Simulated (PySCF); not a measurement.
# CH2GaNS (GaH2(NCS)): the cost of one run

Program: PySCF 2.14.0. Level of theory: levels as typed in each script, gas phase, geometry from GFN2-xTB. These are calculated values, not measurements.

**1. Starting geometry**

6 atoms, charge 0, spin multiplicity 1.

Bond lengths: Ga1–H2 1.545 Å, Ga1–H3 1.545 Å, Ga1–N4 1.826 Å, N4–C5 1.202 Å, C5–S6 1.551 Å. Angles: H2–Ga1–H3 127.3°, H2–Ga1–N4 116.4°, H3–Ga1–N4 116.3°, Ga1–N4–C5 178.6°, N4–C5–S6 179.9°.

Coordinates:

```mol
CH2GaNS
  3D, bonds by distance, orders not assigned

  6  5  0  0  0  0  0  0  0  0999 V2000
   -1.6586   -0.0015   -0.0021 Ga  0  0
   -2.3364   -1.3897   -0.0134 H   0  0
   -2.3518    1.3792   -0.0149 H   0  0
    0.1670    0.0109    0.0194 N   0  0
    1.3692    0.0043    0.0074 C   0  0
    2.9201   -0.0028   -0.0055 S   0  0
  1  2  8  0
  1  3  8  0
  1  4  8  0
  4  5  8  0
  5  6  8  0
M  END
```

**2. Response to an electric field (PBE0/def2-svpd)**

input.py reads:

```python
import numpy as np
from pyscf import gto, scf, dft
from pyscf.scf import atom_ks, atom_hf
from scipy.linalg import block_diag

def solve(mol, dm0=None, hcore=None):
    mf = (dft.UKS if mol.spin else dft.RKS)(mol, xc='pbe0')
    mf.grids.level = 3
    mf = mf.density_fit(auxbasis='def2-universal-jkfit')
    mf.conv_tol, mf.max_cycle = 1e-8, 80
    if hcore is not None:
        mf.get_hcore = lambda *args: hcore
    mf.kernel(dm0)
    if not mf.converged:
        mf = mf.newton().run(mf.mo_coeff, mf.mo_occ, max_cycle=30)
    assert mf.converged, 'SCF not converged'
    return mf

mol = gto.M(atom='''
Ga    -1.65861    -0.00153    -0.00207
H     -2.33638    -1.38966    -0.01335
H     -2.35182     1.37915    -0.01491
N      0.16699     0.01093     0.01942
C      1.36917     0.00428     0.00736
S      2.92008    -0.00278    -0.00548
''', basis='def2-svpd', charge=0, spin=0, verbose=4)
field = np.array([0.002, 0.0, 0.0])  # atomic units
mol.set_common_orig(mol.atom_charges() @ mol.atom_coords() / mol.atom_charges().sum())
mf = solve(mol)
out = dict(dm0=mf.make_rdm1(), d0=mf.dip_moment(unit='AU'), e0=mf.e_tot)
for name, sign in (('p', 1), ('m', -1)):
    h = mf.get_hcore() + sign * np.einsum('x,xij->ij', field, mol.intor('int1e_r'))
    mi = solve(mol, mf.make_rdm1(), h)
    out.update({'dm' + name: mi.make_rdm1(), 'd' + name: mi.dip_moment(unit='AU'), 'e' + name: mi.e_tot})
# spherically averaged free atoms, for the promolecule
atm = atom_ks.get_atm_nrks(mol, xc='pbe0')
pro = block_diag(*[(atm[a[0]][2] * atm[a[0]][3]) @ atm[a[0]][2].T for a in mol._atom])
np.savez('result.npz', pro=pro, **out)
```

Started as:

```console
OMP_NUM_THREADS=1 python input.py
```

**Question.** How long does this run take on 1 thread of Arm Neoverse V2, shared host, and how much memory does it need?

About 29 s, with a peak of 0.57 GiB.
